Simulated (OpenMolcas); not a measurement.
# V⁴⁺ among point charges: CASSCF levels and susceptibility

How does a field of 5 point charges split the states of V⁴⁺, and what χT follows?

The numbers are computed with OpenMolcas 26.06 (state-averaged CASSCF, spin-orbit coupling by RASSI with atomic mean-field integrals), except any that are marked as measured or tabulated.

1 further run of the same task is left out (it didn't finish).

## Step 1: What is computed

```
Species                           : V⁴⁺ (vanadium, Z = 23, 19 electrons)
Basis                             : ANO-RCC-VDZP [5s4p2d1f], 34 functions
Scalar Hamiltonian                : DKH2, point nucleus
Inactive shells                   : 1s 2s 2p 3s 3p
Active space                      : 1 electron in 5 orbitals (3d)
Some configurations of this space : 3d
Orbitals                          : optimised for each spin and parity, averaged over all roots
```

Outer shells as boxes (Hund's rule):

3d
```
3d [↑ ][  ][  ][  ][  ]
```

The ion sits among 5 point charges of -2.6 e arranged as a trigonal bipyramid (D3h), 1.75 Å from the ion, with the axial distance 1.505 Å. The active orbitals were held to one l.

Each step is its own input file, run in one work folder so that later steps find the files of earlier ones. Labels, J, g values, rates, χT and fits are worked out afterwards by a script from the matrices that RASSI stores.

## Step 2: One- and two-electron integrals

Input file a.inp:

```
&GATEWAY
Coord
1

V 0.0 0.0 0.0
Basis=ANO-RCC-VDZP
Group=NoSym
NoMove
AngMom=0.0 0.0 0.0
AMFI
XField
5 Angstrom 0
1.750000 0.000000 0.000000 -2.600000
-0.875000 1.515544 0.000000 -2.600000
-0.875000 -1.515544 0.000000 -2.600000
0.000000 0.000000 1.505000 -2.600000
0.000000 0.000000 -1.505000 -2.600000
&SEWARD
```

Output:

```text
Basis set label: V.ANO-RCC...5S4P2D1F.

      Electronic valence basis set:
      ------------------
      Associated Effective Charge  23.000000 au
      Associated Actual Charge     23.000000 au
      Nuclear Model: Point charge

      Shell  nPrim  nBasis  Cartesian Spherical Contaminant
         s      21       5        X
         p      15       4        X
         d      10       2                 X
         f       6       1                 X
                  Relativistic Douglas-Kroll-Hess integrals:
                    - DKH order of Hamiltonian: 2
                    - DKH order of Properties : 0
                  Atomic mean-field integrals
```

## Step 3: Reference wave functions, doublets, 5 roots

Input file a.inp:

```
&RASSCF
FileOrb=start.orb
Symmetry=1
Spin=2
nActEl=1 0 0
Inactive=9
Ras2=5
CIRoot=5 5 1
SDav=5
CIMx=300
Iter=120 100
PrWF=0.3
OrbListing=Nothing
MaxOrb=0
SupSym
1
10 10 11 12 13 14 23 24 25 26 27
>>> COPY $Project.JobIph JOB001
```

start.orb holds the contracted functions of the basis, ordered by shell, or the orbitals of the step before.

Output:

```text
Wave function specifications:
      -----------------------------

      Number of closed shell electrons          18
      Number of electrons in active shells       1
      Max number of holes in RAS1 space          0
      Max nr of electrons in RAS3 space          0
      Number of inactive orbitals                9
      Number of active orbitals                  5
      Number of secondary orbitals              20
      Spin quantum number                      0.5
      State symmetry                             1
Orbital specifications:
      -----------------------

      Symmetry species                           1
                                                 a
      Frozen orbitals                            0
      Inactive orbitals                          9
      Active orbitals                            5
      RAS1 orbitals                              0
      RAS2 orbitals                              5
      RAS3 orbitals                              0
      Secondary orbitals                        20
      Deleted orbitals                           0
      Number of basis functions                 34
      Number of CSFs                             5
      Number of root(s) required                 5
      Iter CI   SX   CI       RASSCF       Energy    max ROT     max BLB   max BLB  Level Ln srch  Step   QN
          iter iter root      energy       change     param      element    value   shift minimum  type update
 Nr of preliminary CI iterations:   1
        1   1    7    0  -961.19714981    0.00E+00   4.01E-01*   9  22 1 -6.13E-01*  0.01   0.00    SX    NO
        2   1    7    0  -961.44235035   -2.45E-01* -9.13E-02    7  20 1  9.58E-02*  0.16   0.00    SX    NO
        3   1    6    0  -961.44695448   -4.60E-03* -4.91E-02    9  22 1 -1.65E-02*  0.10   0.00    SX    NO
        4   1    6    0  -961.44753634   -5.82E-04*  2.39E-02    7  20 1  8.35E-03*  0.13   0.00    SX    NO
        5   1    6    0  -961.44767755   -1.41E-04*  7.94E-03    9  22 1 -3.79E-03*  0.11   0.67    QN   YES
        6   1    4    0  -961.44772324   -4.57E-05* -3.11E-04    9  22 1 -1.45E-04*  0.12   1.03    QN   YES
        7   1    4    0  -961.44772328   -4.26E-08* -4.58E-05    9  19 1  1.46E-05   0.12   0.97    QN   YES
        8   1    3    0  -961.44772328   -5.60E-10   1.48E-05    7  20 1  3.09E-06   0.12   0.76    QN   YES
      Convergence after  8 iterations
        9   1    3    0  -961.44772328   -8.23E-11   1.48E-05    9  22 1 -8.73E-07   0.12   0.76    QN   YES
      Natural orbitals and occupation numbers for root  1
      sym 1:  -0.000000  -0.000000  -0.000000  -0.000000   1.000000
      Natural orbitals and occupation numbers for root  2
      sym 1:   1.000000   0.000000  -0.000000  -0.000000  -0.000000
      Natural orbitals and occupation numbers for root  3
      sym 1:   0.000000   0.000000   0.000000   1.000000  -0.000000
::    RASSCF root number  1 Total energy:   -961.48430272
::    RASSCF root number  2 Total energy:   -961.48430270
::    RASSCF root number  3 Total energy:   -961.45043546
::    RASSCF root number  4 Total energy:   -961.45043545
::    RASSCF root number  5 Total energy:   -961.36914008
```

## Step 4: State interaction with spin-orbit coupling

Input file a.inp:

```
&RASSI
NrOfJobIphs=1 5
1 2 3 4 5
IphNames
JOB001
EJob
SpinOrbit
DIPRint=1.0
SOCoupling=1000.0
Subsets=2
Property=9
'ANGMOM' 1 'ANGMOM' 2 'ANGMOM' 3 'MLTPL  1' 1 'MLTPL  1' 2 'MLTPL  1' 3
'AMFI' 1 'AMFI' 2 'AMFI' 3
SOProperty=3
'ANGMOM' 1 'ANGMOM' 2 'ANGMOM' 3
```

Output:

```text
SPIN-FREE ENERGIES:
  (Shifted by EMIN (a.u.) =       -961.4843027191)

 SF State       Relative EMIN(au)   Rel lowest level(eV)    D:o, cm**(-1)      L_eff

     1             0.0000000000        0.0000000000              0.0000         2.0
     2             0.0000000238        0.0000006474              0.0052         2.0
     3             0.0338672606        0.9215751094           7433.0045         2.0
     4             0.0338672656        0.9215752458           7433.0056         2.0
     5             0.1151626436        3.1337351764          25275.2788         2.0
     Dipole printing threshold changed to   1.00000000E+00

++ Dipole transition strengths (spin-free states):
   -----------------------------------------------
     for osc. strength at least  1.00000000E+00

  ( Max oscillator strength is only    1.2097522553297472E-050 )
--
Eigenvalues of complex Hamiltonian:
   -----------------------------------
  (Shifted by EMIN (a.u.) =       -961.4843027191)

 SO State       Relative EMIN(au)   Rel lowest level(eV)    D:o, cm**(-1)     J-value

     1            -0.0011052531        0.0000000000              0.0000         1.1
     2            -0.0011052531        0.0000000000              0.0000         1.1
     3             0.0010731458        0.0592772552            478.1033         1.2
     4             0.0010731458        0.0592772552            478.1033         1.2
     5             0.0333128850        0.9365652508           7553.9082         1.9
     6             0.0333128850        0.9365652508           7553.9082         1.9
     7             0.0344309144        0.9669883815           7799.2873         1.9
     8             0.0344309144        0.9669883815           7799.2873         1.9
     9             0.1151855015        3.1644326415          25522.8705         2.1
    10             0.1151855015        3.1644326415          25522.8705         2.1
Weights of the five most important spin-orbit-free states for each spin-orbit state.

 SO State  Total energy (au)           Spin-free states, spin, and weights
 -------------------------------------------------------------------------------------------------------
    1        -0.001105       1 0.5  0.4996    2 0.5  0.4995    3 0.5  0.0005    4 0.5  0.0005    5 0.5  0.0000
    2        -0.001105       1 0.5  0.4996    2 0.5  0.4995    3 0.5  0.0005    4 0.5  0.0005    5 0.5  0.0000
    3         0.001073       2 0.5  0.5000    1 0.5  0.5000    4 0.5  0.0000    3 0.5  0.0000    5 0.5  0.0000
    4         0.001073       2 0.5  0.5000    1 0.5  0.5000    4 0.5  0.0000    3 0.5  0.0000    5 0.5  0.0000
    5         0.033313       3 0.5  0.4999    4 0.5  0.4999    5 0.5  0.0003    1 0.5  0.0000    2 0.5  0.0000
    6         0.033313       3 0.5  0.4999    4 0.5  0.4999    5 0.5  0.0003    1 0.5  0.0000    2 0.5  0.0000
    7         0.034431       4 0.5  0.4996    3 0.5  0.4995    2 0.5  0.0005    1 0.5  0.0005    5 0.5  0.0000
    8         0.034431       4 0.5  0.4996    3 0.5  0.4995    2 0.5  0.0005    1 0.5  0.0005    5 0.5  0.0000
    9         0.115186       5 0.5  0.9997    4 0.5  0.0001    3 0.5  0.0001    2 0.5  0.0000    1 0.5  0.0000
   10         0.115186       5 0.5  0.9997    4 0.5  0.0001    3 0.5  0.0001    2 0.5  0.0000    1 0.5  0.0000
 -------------------------------------------------------------------------------------------------------
```

Time for these steps: 1.2 s (1 thread, shared host).

Spin-free states, with their symmetry labels:

```
state  degeneracy  E (cm-1)  free-ion L (%)
   2E           2         0         D (100)
   2E           2      7433         D (100)
  2A1           1     25275         D (100)
```

With spin-orbit coupling:

```json
{"E (cm-1)": "0.0", "Degeneracy": "2", "Label": "E3/2", "2S+1": "2", "g": "0.00 0.00 2.00"}
{"E (cm-1)": "478.1", "Degeneracy": "2", "Label": "E1/2", "2S+1": "2", "g": "0.00 0.00 6.00"}
{"E (cm-1)": "7554", "Degeneracy": "2", "Label": "E1/2", "2S+1": "2", "g": "0.00 0.08 0.08"}
{"E (cm-1)": "7799", "Degeneracy": "2", "Label": "E3/2", "2S+1": "2", "g": "0.00 0.00 4.00"}
{"E (cm-1)": "25523", "Degeneracy": "2", "Label": "E1/2", "2S+1": "2", "g": "2.00 2.08 2.08"}
```

Labels of spin-orbit levels are those of the rotation subgroup (D3 for D3h). Principal g values are given for doublets only; a zero marks a field direction without first-order Zeeman splitting.

Powder χT (cm³ K/mol): 0.13 at 2 K, 0.13 at 5 K, 0.13 at 10 K, 0.14 at 20 K, 0.16 at 50 K, 0.20 at 100 K, 0.24 at 150 K, 0.29 at 200 K, 0.35 at 250 K, 0.40 at 300 K.

Orbitals of the lowest block (energies include the constant potential of the surroundings):

```
shell     space  energy (hartree)  mean occupation  ⟨r²⟩ (bohr²)
   1s  inactive         -200.7760            2.000       0.00589
   2s  inactive          -22.1272            2.000         0.110
   2p  inactive          -18.0309            6.000        0.0914
   3s  inactive           -1.0149            2.000          1.03
   3p  inactive            0.2131            6.000          1.11
   3d      RAS2                              1.000          1.53
```

## Step 5: Outcome

| quantity | value |
| --- | --- |
| method | CASSCF |
| spin-free ground state | 2E, 2-fold in its orbital part |
| first state of the same spin within the active space | 2E at 7430 cm⁻¹ |
| lowest level | 2-fold E3/2, g = 0.00, 0.00, 2.00 |
| next level | 478.1 cm⁻¹ |
| χT at 300 K | 0.40 cm³ K/mol |
| effective moment at 300 K | 1.78 μB |

The spin-free ground state (2E) comes to 100 % from free-ion D terms and keeps the highest spin of the shell. χT at 300 K is 0.40, against 0.38 cm³ K/mol for the spin alone; near agreement at one temperature doesn't show that the orbital moment is quenched. The field of point charges can differ much from that of real complexes. Point charges carry no covalency, so the field is a model and not that of real ligands.

Run time: the OpenMolcas run behind this took 1.2 s of wall time on one thread (processor not recorded).
